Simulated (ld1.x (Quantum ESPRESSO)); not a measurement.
**Ac: generating and testing a PAW potential**

Task: generate the file, and judge it by its errors in other configurations, its logarithmic derivatives, its ghosts and its cutoff.

The numbers are computed with ld1.x (Quantum ESPRESSO) 7.5 (PBE, scalar-relativistic, spin-unpolarised reference atom).

## 1. Starting point

Typed settings, in words:

* element: actinium (Ac, Z = 89)
* type: PAW
* frozen core: [Xe] 4f14 5d10
* valence charge: 11
* reference configuration: 5f0 6s2 6p6 6d1 7s1 7p0 (charge +1)
* partial waves: 6s (bound): rcut 2.00, rcutus 2.35 bohr; 7s (bound): rcut 2.00, rcutus 2.35 bohr; 6p (bound): rcut 3.05, rcutus 3.80 bohr; 7p (bound, empty): rcut 3.05, rcutus 3.80 bohr; 6d (bound): rcut 1.95, rcutus 2.60 bohr; 6d channel at 0.8 Ry: rcut 1.95, rcutus 2.60 bohr; 5f (bound, empty): rcut 2.35, rcutus 2.60 bohr; 5f channel at 1.7 Ry: rcut 2.35, rcutus 2.60 bohr
* local potential: all-electron potential smoothed inside 3.70 bohr (lloc = -1)
* core correction: Bessel-smoothed model core, default radius (core density twice the valence density)
* augmentation charge: BESSEL, radius 1.65 bohr

The outer shells as boxes (Hund's rule for the drawing; the calculation is spin-unpolarised):

```
[Xe] core
4f [↑↓][↑↓][↑↓][↑↓][↑↓][↑↓][↑↓]
5d [↑↓][↑↓][↑↓][↑↓][↑↓]
5f [  ][  ][  ][  ][  ][  ][  ]
6s [↑↓]
6p [↑↓][↑↓][↑↓]
6d [↑ ][  ][  ][  ][  ]
7s [↑ ]
7p [  ][  ][  ]
```

The nodes and maxima of the atom's own shells, from an earlier all-electron run, set the scale for the radii.

All-electron outer shells of the reference configuration (PBE, scalar-relativistic, ld1.x):

```json
{"shell": "5p", "level (eV)": "-180.95", "outermost node (bohr)": "0.43", "outermost maximum (bohr)": "0.75"}
{"shell": "5d", "level (eV)": "-85.94", "outermost node (bohr)": "0.45", "outermost maximum (bohr)": "0.86"}
{"shell": "6s", "level (eV)": "-46.37", "outermost node (bohr)": "0.84", "outermost maximum (bohr)": "1.45"}
{"shell": "6p", "level (eV)": "-25.87", "outermost node (bohr)": "0.95", "outermost maximum (bohr)": "1.75"}
{"shell": "7s", "level (eV)": "-8.67", "outermost node (bohr)": "1.89", "outermost maximum (bohr)": "3.57"}
{"shell": "6d", "level (eV)": "-7.45", "outermost node (bohr)": "1.17", "outermost maximum (bohr)": "2.55"}
{"shell": "5f", "level (eV)": "-5.60", "outermost node (bohr)": "0.47", "outermost maximum (bohr)": "1.25"}
{"shell": "7p", "level (eV)": "-5.14", "outermost node (bohr)": "2.36", "outermost maximum (bohr)": "4.71"}
```

## 2. The generation run

Ac.in reads:

```
 &input
   title='Ac', zed=89., rel=1, dft='PBE', iswitch=3,
   config='[Rn] 5f0 6d1 7s1 7p0',
   nld=4, rlderiv=4.10, eminld=-5.0, emaxld=5.0, deld=0.02
 /
 &inputp
   pseudotype=3, lpaw=.true., tm=.true., lloc=-1, rcloc=3.70,
   nlcc=.true., new_core_ps=.true.,
   which_augfun='BESSEL', rmatch_augfun=1.65,
   file_pseudopw='Ac.UPF', file_wfcaegen='ae.wfc', file_wfcncgen='nc.wfc', file_beta='beta', file_chi='chi', file_wfcusgen='us.wfc'
 /
8
6S  1  0   2.00   0.00  2.00  2.35  0.0
7S  2  0   1.00   0.00  2.00  2.35  0.0
6P  2  1   6.00   0.00  3.05  3.80  0.0
7P  3  1   0.00   0.00  3.05  3.80  0.0
6D  3  2   1.00   0.00  1.95  2.60  0.0
6D  3  2   0.00   0.80  1.95  2.60  0.0
5F  4  3   0.00   0.00  2.35  2.60  0.0
5F  4  3   0.00   1.70  2.35  2.60  0.0
 &test
   configts(1)='5f0 6s2 6p6 6d1 7s1 7p0'
 /
```

Run with:

```sh
ld1.x < Ac.in > Ac.out
```

What the program wrote to Ac.out (without the banner and most projector matrices):

```text
     Program LD1 v.7.5
     --------------------------- All-electron run ----------------------------

     Ac
     scalar relativistic calculation

     atomic number is 89.00
     dft =PBE   lsd =0 sic =0 latt =0  beta=0.20 tr2=1.0E-14
     Exchange-correlation= PBE
                           (   1   4   3   4   0   0   0)
     mesh =1289 r(mesh) = 100.62127 a.u. xmin = -7.00 dx = 0.01250
     1 Ry =  13.60569312 eV, c = 137.03599908

     n l     nl                  e(Ry)          e(Ha)          e(eV)
     1 0     1S 1( 2.00)     -7873.9469     -3936.9734   -107130.5050
     2 0     2S 1( 2.00)     -1453.9216      -726.9608    -19781.6110
     2 1     2P 1( 6.00)     -1220.3546      -610.1773    -16603.7697
     3 0     3S 1( 2.00)      -362.8824      -181.4412     -4937.2672
     3 1     3P 1( 6.00)      -297.5054      -148.7527     -4047.7677
     4 0     4S 1( 2.00)       -90.4910       -45.2455     -1231.1922
     4 1     4P 1( 6.00)       -69.1188       -34.5594      -940.4088
     3 2     3D 1(10.00)      -238.0506      -119.0253     -3238.8430
     5 0     5S 1( 2.00)       -19.7421        -9.8711      -268.6052
     5 1     5P 1( 6.00)       -13.2996        -6.6498      -180.9506
     4 2     4D 1(10.00)       -46.6771       -23.3385      -635.0741
     6 0     6S 1( 2.00)        -3.4081        -1.7041       -46.3699
     5 2     5D 1(10.00)        -6.3162        -3.1581       -85.9369
     4 3     4F 1(14.00)       -22.5339       -11.2670      -306.5896
     6 1     6P 1( 6.00)        -1.9017        -0.9508       -25.8735
     5 3     5F 1( 0.00)        -0.4113        -0.2056        -5.5956
     6 2     6D 1( 1.00)        -0.5474        -0.2737        -7.4472
     7 0     7S 1( 1.00)        -0.6374        -0.3187        -8.6719
     7 1     7P 1( 0.00)        -0.3779        -0.1889        -5.1411

     final scf error:  2.8E-15 reached in  31 iterations

     Etot =  -51407.302174 Ry,  -25703.651087 Ha, -699431.977666 eV

     Ekin =   59734.904844 Ry,   29867.452422 Ha,  812734.784038 eV
     Encl = -129486.194831 Ry,  -64743.097415 Ha,-1761749.430532 eV
     Eh   =   19233.290996 Ry,    9616.645498 Ha,  261682.255032 eV
     Exc  =    -889.303183 Ry,    -444.651592 Ha,  -12099.586204 eV

     normalization and overlap integrals

     s(1S/1S) =  1.000000  <r> =   0.0143  <r2> =    0.0003  r(max) =   0.0086
     s(2S/2S) =  1.000000  <r> =   0.0602  <r2> =    0.0043  r(max) =   0.0510
     s(2P/2P) =  1.000000  <r> =   0.0556  <r2> =    0.0038  r(max) =   0.0428
     s(3S/3S) =  1.000000  <r> =   0.1552  <r2> =    0.0276  r(max) =   0.1439
     s(3P/3P) =  1.000000  <r> =   0.1588  <r2> =    0.0293  r(max) =   0.1457
     s(4S/4S) =  1.000000  <r> =   0.3376  <r2> =    0.1286  r(max) =   0.3203
     s(4P/4P) =  1.000000  <r> =   0.3625  <r2> =    0.1492  r(max) =   0.3409
     s(3D/3D) =  1.000000  <r> =   0.1442  <r2> =    0.0243  r(max) =   0.1193
     s(5S/5S) =  1.000000  <r> =   0.7139  <r2> =    0.5696  r(max) =   0.6780
     s(5P/5P) =  1.000000  <r> =   0.8046  <r2> =    0.7266  r(max) =   0.7493
     s(4D/4D) =  1.000000  <r> =   0.3773  <r2> =    0.1639  r(max) =   0.3452
     s(6S/6S) =  1.000000  <r> =   1.5989  <r2> =    2.8549  r(max) =   1.4533
     s(5D/5D) =  1.000000  <r> =   0.9606  <r2> =    1.0492  r(max) =   0.8597
     s(4F/4F) =  1.000000  <r> =   0.3787  <r2> =    0.1688  r(max) =   0.3009
     s(6P/6P) =  1.000000  <r> =   1.9681  <r2> =    4.3548  r(max) =   1.7531
     s(5F/5F) =  1.000000  <r> =   1.9274  <r2> =    4.8450  r(max) =   1.2509
     s(6D/6D) =  1.000000  <r> =   3.1907  <r2> =   11.7943  r(max) =   2.5507
     s(7S/7S) =  1.000000  <r> =   4.0105  <r2> =   17.9794  r(max) =   3.5746
     s(7P/7P) =  1.000000  <r> =   5.2970  <r2> =   31.3655  r(max) =   4.7061

     ------------------------ End of All-electron run ------------------------

     --------------------- Generating PAW atomic setup --------------------

      Generating local potential from pseudized AE potential:
      Matching radius rcloc =   3.7000

      Local pseudo, rcloc= 3.711 Estimated cut-off energy=     1.69 Ry

      Computing core charge for nlcc:

       r > 1.30 : true rho core
      Core charge pseudized with two Bessel functions
      Integrated core pseudo-charge :  24.31
      Wfc-us  6S rcutus= 2.366  Estimated cut-off energy=     9.76 Ry
      Wfc-us  7S rcutus= 2.366  Estimated cut-off energy=    19.22 Ry
      Wfc-us  6P rcutus= 3.805  Estimated cut-off energy=     6.19 Ry
      Wfc-us  7P rcutus= 3.805  Estimated cut-off energy=    11.62 Ry
      Wfc-us  6D rcutus= 2.615  Estimated cut-off energy=    16.24 Ry
      Wfc-us  6D rcutus= 2.615  Estimated cut-off energy=    19.74 Ry
      Wfc-us  5F rcutus= 2.615  Estimated cut-off energy=    23.14 Ry
      Wfc-us  5F rcutus= 2.615  Estimated cut-off energy=    21.17 Ry

     Required augmentation: BESSEL   radius:    1.650000
     Suggested rho cutoff for augmentation:  55.60 Ry

     Estimated PAW energy = -936.996629 Ryd

     The PAW screened D coefficients
     0.44979     0.40872     0.00000     0.00000     0.00000     0.00000
     0.00000     0.00000
     0.40872     0.10737     0.00000     0.00000     0.00000     0.00000
     0.00000     0.00000
     0.00000     0.00000    -1.33631     0.28220     0.00000     0.00000
     0.00000     0.00000
     0.00000     0.00000     0.28220    -0.07177     0.00000     0.00000
     0.00000     0.00000
     0.00000     0.00000     0.00000     0.00000    -0.19059    -0.18061
     0.00000     0.00000
     0.00000     0.00000     0.00000     0.00000    -0.18061    -0.18567
     0.00000     0.00000
     0.00000     0.00000     0.00000     0.00000     0.00000     0.00000
    -1.23298     0.11705
     0.00000     0.00000     0.00000     0.00000     0.00000     0.00000
     0.11705     0.30133

     The PAW descreened D coefficients (US)
    -2.03888    -0.78001     0.00000     0.00000     0.00000     0.00000
     0.00000     0.00000
    -0.78001    -0.45747     0.00000     0.00000     0.00000     0.00000
     0.00000     0.00000
     0.00000     0.00000     1.61302    -1.24779     0.00000     0.00000
     0.00000     0.00000
     0.00000     0.00000    -1.24779    -3.29056     0.00000     0.00000
     0.00000     0.00000
     0.00000     0.00000     0.00000     0.00000    -0.21973    -0.20778
     0.00000     0.00000
     0.00000     0.00000     0.00000     0.00000    -0.20778    -0.21233
     0.00000     0.00000
     0.00000     0.00000     0.00000     0.00000     0.00000     0.00000
     1.29990     1.66129
     0.00000     0.00000     0.00000     0.00000     0.00000     0.00000
     1.66129     1.10686

     ------------------- End of pseudopotential generation -------------------

     [... the all-electron block is printed once more ...]


     Computing logarithmic derivative in   4.07607
     Computing logarithmic derivative in   4.07607
     Computing the partial wave expansion
     R is outside the sphere for l=    0 j= 0.00
     R is outside the sphere for l=    0 j= 0.00
     R is outside the sphere for l=    1 j= 0.00
     R is outside the sphere for l=    1 j= 0.00
     R is outside the sphere for l=    2 j= 0.00
     R is outside the sphere for l=    2 j= 0.00
     R is outside the sphere for l=    3 j= 0.00
     R is outside the sphere for l=    3 j= 0.00

     ---------------------- Testing the pseudopotential ----------------------

     Ac
     scalar relativistic calculation

     atomic number is 89.00   valence charge is 11.00
     dft = SLA  PW   PBX  PBC   lsd =0 sic =0 latt =0  beta=0.20 tr2=1.0E-14
     mesh =1289 r(mesh) = 100.62127 xmin = -7.00 dx = 0.01250

     n l     nl             e AE (Ry)        e PS (Ry)    De AE-PS (Ry)
     4 3     5F   1( 0.00)       -0.41127       -0.41125       -0.00003
     1 0     6S   1( 2.00)       -3.40813       -3.40810       -0.00002
     2 1     6P   1( 6.00)       -1.90167       -1.90164       -0.00002
     3 2     6D   1( 1.00)       -0.54736       -0.54735       -0.00001
     2 0     7S   1( 1.00)       -0.63738       -0.63737       -0.00000
     3 1     7P   1( 0.00)       -0.37786       -0.37787        0.00000

     eps = 1.9E-15  iter =  6

     Etot =  -51407.302174 Ry,  -25703.651087 Ha, -699431.977666 eV
     Etotps =  -936.996629 Ry,    -468.498314 Ha,  -12748.488590 eV

     Ekin =     121.341278 Ry,      60.670639 Ha,    1650.932197 eV
     Encl =    -210.591569 Ry,    -105.295784 Ha,   -2865.244262 eV
     Ehrt =      41.556948 Ry,      20.778474 Ha,     565.411088 eV
     Ecxc =    -889.303287 Ry,    -444.651643 Ha,  -12099.587614 eV
     (Ecc =     -60.134249 Ry,     -30.067124 Ha,    -818.168138 eV)

     ---------------------- End of pseudopotential test ----------------------
```

Wall time 1.8 s (1 thread of Neoverse-V2, shared host). (Generation and the later configuration tests together.)

All-electron and pseudo partial waves u(r) = r·R(r), from the program's wave files:

```tsv
r (bohr)	7p AE	7p PS
0.190	0.0215	0.0356
0.380	0.0333	0.1363
0.570	-0.1373	0.2854
0.760	-0.1145	0.4580
0.950	0.0156	0.6258
1.140	0.1433	0.7616
1.330	0.2230	0.8441
1.520	0.2489	0.8608
1.710	0.2306	0.8100
1.900	0.1809	0.6995
2.090	0.1123	0.5455
2.280	0.0341	0.3679
2.470	-0.0464	0.1875
2.660	-0.1246	0.0215
2.850	-0.1975	-0.1189
3.040	-0.2633	-0.2289
3.230	-0.3211	-0.3102
3.420	-0.3705	-0.3686
3.610	-0.4116	-0.4116
3.800	-0.4447	-0.4447
3.990	-0.4702	-0.4702
4.180	-0.4886	-0.4886
4.370	-0.5007	-0.5007
4.560	-0.5070	-0.5070
4.750	-0.5083	-0.5083
4.940	-0.5052	-0.5052
```

## 3. Testing the new file in other configurations

Ac.test.in reads:

```
 &input
   title='Ac', zed=89., rel=1, dft='PBE', iswitch=2,
   config='[Rn] 5f0 6d1 7s1 7p0'
 /
 &test
   file_pseudo='Ac.UPF', nconf=8,
   configts(1)='5f0 6s2 6p6 6d1 7s1 7p0',
   configts(2)='5f0 6s2 6p6 6d1 7s2 7p0',
   configts(3)='5f0 6s2 6p6 6d1 7s0 7p0',
   configts(4)='5f0 6s2 6p6 6d0 7s0 7p0',
   configts(5)='5f0 6s2 6p6 6d1.5 7s1.5 7p0',
   configts(6)='5f0 6s2 6p6 6d1 7s1.5 7p0',
   configts(7)='5f0 6s2 6p6 6d2 7s1 7p0',
   configts(8)='5f0 6s2 6p6 6d2 7s0 7p0'
 /
```

Run with:

```sh
ld1.x < Ac.test.in > Ac.test.out
```

Ac.test.out, the pseudopotential blocks, each with the warnings that came before it:

```text
     ---------------------- Testing the pseudopotential ----------------------

     Ac
     scalar relativistic calculation

     atomic number is 89.00   valence charge is 11.00
     dft =SLA  PW   PBX  PBC   lsd =0 sic =0 latt =0  beta=0.20 tr2=1.0E-14
     mesh =1289 r(mesh) = 100.62127 xmin = -7.00 dx = 0.01250

     n l     nl             e AE (Ry)        e PS (Ry)    De AE-PS (Ry)
     4 3     5F   1( 0.00)       -0.41127       -0.41125       -0.00003
     1 0     6S   1( 2.00)       -3.40813       -3.40810       -0.00002
     2 1     6P   1( 6.00)       -1.90167       -1.90164       -0.00002
     3 2     6D   1( 1.00)       -0.54736       -0.54735       -0.00001
     2 0     7S   1( 1.00)       -0.63738       -0.63737       -0.00000
     3 1     7P   1( 0.00)       -0.37786       -0.37787        0.00000

     eps = 1.9E-15  iter =  6

     Etot =  -51407.302175 Ry,  -25703.651087 Ha, -699431.977668 eV
     Etotps =  -936.996629 Ry,    -468.498314 Ha,  -12748.488590 eV

     Ekin =     121.341278 Ry,      60.670639 Ha,    1650.932197 eV
     Encl =    -210.591569 Ry,    -105.295784 Ha,   -2865.244262 eV
     Ehrt =      41.556948 Ry,      20.778474 Ha,     565.411088 eV
     Ecxc =    -889.303287 Ry,    -444.651643 Ha,  -12099.587614 eV
     (Ecc =     -60.134249 Ry,     -30.067124 Ha,    -818.168138 eV)

     ---------------------- End of pseudopotential test ----------------------

     ---------------------- Testing the pseudopotential ----------------------

     Ac
     [...]
     n l     nl             e AE (Ry)        e PS (Ry)    De AE-PS (Ry)
     4 3     5F   1( 0.00)        0.00119        0.00154       -0.00036
     1 0     6S   1( 2.00)       -2.98315       -2.98530        0.00214
     2 1     6P   1( 6.00)       -1.47887       -1.48178        0.00291
     3 2     6D   1( 1.00)       -0.16552       -0.16575        0.00023
     2 0     7S   1( 2.00)       -0.28994       -0.29025        0.00031
     3 1     7P   1( 0.00)       -0.08705       -0.08634       -0.00071

     eps = 2.1E-15  iter = 15

     Etot =  -51407.762214 Ry,  -25703.881107 Ha, -699438.236826 eV
     Etotps =  -937.457026 Ry,    -468.728513 Ha,  -12754.752618 eV
     dEtot_ae =      -0.460040 Ry
     dEtot_ps =      -0.460398 Ry,   Delta E=       0.000358 Ry

     [...]
     ---------------------- End of pseudopotential test ----------------------

     Warning: n=1, l=0 expected 0 nodes, found 1
     ---------------------- Testing the pseudopotential ----------------------

     Ac
     [...]
     n l     nl             e AE (Ry)        e PS (Ry)    De AE-PS (Ry)
     4 3     5F   1( 0.00)       -0.89156       -0.88759       -0.00398
     1 0     6S   1( 2.00)       -3.90100       -3.89862       -0.00238
     2 1     6P   1( 6.00)       -2.38775       -2.38410       -0.00364
     3 2     6D   1( 1.00)       -0.98186       -0.98127       -0.00058
     2 0     7S   1( 0.00)       -1.02311       -1.02294       -0.00017
     3 1     7P   1( 0.00)       -0.70823       -0.71471        0.00648  !

     eps = 1.9E-15  iter = 16

     Etot =  -51406.475331 Ry,  -25703.237666 Ha, -699420.727891 eV
     Etotps =  -936.169863 Ry,    -468.084932 Ha,  -12737.239869 eV
     dEtot_ae =       0.826843 Ry
     dEtot_ps =       0.826766 Ry,   Delta E=       0.000078 Ry

     [...]
     ---------------------- End of pseudopotential test ----------------------
```

5 tests gave no usable energy difference (5f0 6s2 6p6 6d0 7s0 7p0; 5f0 6s2 6p6 6d1.5 7s1.5 7p0; 5f0 6s2 6p6 6d1 7s1.5 7p0; 5f0 6s2 6p6 6d2 7s1 7p0; others); the test run stopped with "negative rho".

Excitation and ionisation energies from 5f0 6s2 6p6 6d1 7s1 7p0, with the error of the potential. A star marks tests that logged a warning.

```tsv
valence configuration	charge	ΔE all-electron (eV)	error AE − PS (meV)
5f0 6s2 6p6 6d1 7s2 7p0	0	-6.259	+4.9
5f0 6s2 6p6 6d1 7s0 7p0 *	+2	11.250	+1.1
```

## 4. Logarithmic derivatives

Taken from the files of the generation run. The phase is arctan(r·u′/u) with u = r·R, unwrapped, with energies in Ry. A pole is an energy at which the radial function vanishes at the test radius. The pseudo phase is shifted by a multiple of π to meet the all-electron one at the reference energy. Levels narrower than the energy grid can be missing from the poles. The last column is the largest difference on the grid between −1 and +1 Ry.

| channel | radius (bohr) | reference (Ry) | poles AE | poles PS | window around the reference with phases within 0.05 rad (Ry) | largest difference near zero (rad) |
| --- | --- | --- | --- | --- | --- | --- |
| s | 4.08 | -0.64 | -3.41, 0.24, 4.28 | -3.41, 0.23, 3.66 | below 1.5 | 0.009 |
| p | 4.08 | -0.38 | -1.86, 1.20 | -1.86, 0.73 | below -0.1 | 0.137 |
| d | 4.08 | -0.55 | -0.22, 2.79 | -0.22, 2.78 | below 4.5 | 0.000 |
| f | 4.08 | -0.41 | -0.35, 1.72 | -0.35, 1.72 | below 0.1 | 0.216 |

Phases (rad) along the scan:

```tsv
E (Ry)	f AE	f PS	p AE	p PS
-5.00	1.460	1.460	1.451	1.449
-4.48	1.453	1.454	1.442	1.441
-3.96	1.446	1.446	1.432	1.430
-3.44	1.436	1.437	1.418	1.415
-2.92	1.424	1.425	1.397	1.394
-2.40	1.408	1.410	1.359	1.355
-1.88	1.386	1.388	-1.512	-1.513
-1.36	1.349	1.353	-1.811	-1.816
-0.84	1.267	1.275	-1.952	-1.957
-0.32	-1.650	-1.641	-2.569	-2.570
0.20	-2.114	-2.051	-4.304	-4.371
0.72	-3.960	-3.783	-4.613	-4.709
1.24	-4.576	-4.568	-4.719	-4.944
1.76	-4.720	-4.720	-4.794	-6.280
2.28	-4.821	-4.811	-4.889	-7.539
2.80	-5.004	-4.919	-5.146	-7.703
3.32	-6.561	-5.174	-6.995	-7.767
3.84	-7.627	-6.523	-7.631	-7.803
4.36	-7.765	-7.477	-7.752	-7.828
4.88	-7.825	-7.662	-7.808	-7.847
```

## 5. Plane-wave convergence, by spherical Bessel functions

This step uses the generator's waves and projectors in a separate script. Basis: spherical Bessel functions vanishing at 20 bohr, q² up to the cutoff; potential fixed at the reference.

All-electron valence levels (Ry): 6s -3.4081, 7s -0.6374, 6p -1.9017, 7p -0.3779, 6d -0.5474, 5f -0.4113. The lowest levels of each channel (Ry) by cutoff; the last column sums, over occupied levels, occupation times the distance from the level at 400 Ry. A positive value at high cutoff is not a bound level.

```tsv
cutoff (Ry)	s #1	s #2	p #1	p #2	d #1	f #1	Σ f·Δε (mRy)
8	-3.4039	-0.6329	-1.9015	-0.3698	-0.5395	-0.1298	22.0
10	-3.4076	-0.6357	-1.9016	-0.3771	-0.5448	-0.2693	5.9
12	-3.4079	-0.6367	-1.9017	-0.3773	-0.5467	-0.3412	2.1
15	-3.4079	-0.6372	-1.9017	-0.3778	-0.5473	-0.3983	1.0
18	-3.4081	-0.6374	-1.9017	-0.3779	-0.5474	-0.4094	0.3
21	-3.4081	-0.6374	-1.9017	-0.3779	-0.5474	-0.4108	0.2
400	-3.4081	-0.6375	-1.9017	-0.3779	-0.5474	-0.4113	0.0
```

The sum stays within 10 mRy from 10 Ry and within 1 mRy from 15 Ry. The sum leaves out empty levels, which can need more. Ghost test: no level below the all-electron spectrum of its channel (s, p, d, f tested).

## 6. Outcome

| quantity | value |
| --- | --- |
| cutoffs for 10 and 1 mRy, occupied levels | 10 Ry and 15 Ry |
| bound ghosts | none found |
| largest test error (AE − PS) | +4.9 meV, for 5f0 6s2 6p6 6d1 7s2 7p0 (5 tests unsolved) |
| largest phase difference near zero energy, channels read | 0.216 rad |
| lowest eigenvalue of the overlap (Bessel basis) | 0.094 (p) |

What this shows: The worst unpolarised test, 5f0 6s2 6p6 6d1 7s2 7p0, is off by 4.9 meV on 6.3 eV; by total energies transferability rates as very good where solved. The test run broke off, so later configurations gave nothing; the verdict rests on few tests. By its cutoff, 10 Ry for the looser tolerance, it is soft on the atom at that tolerance. That counts occupied waves only; other projectors can need more. No bound ghost shows below the valence levels. Of the channels read, f scatters worst near zero energy, by up to 0.22 rad. In the p channel the atom's pole at 1.20 Ry sits lower, at 0.73 Ry, in the pseudo curve. These are tests on the free atom; a crystal test is still owed.
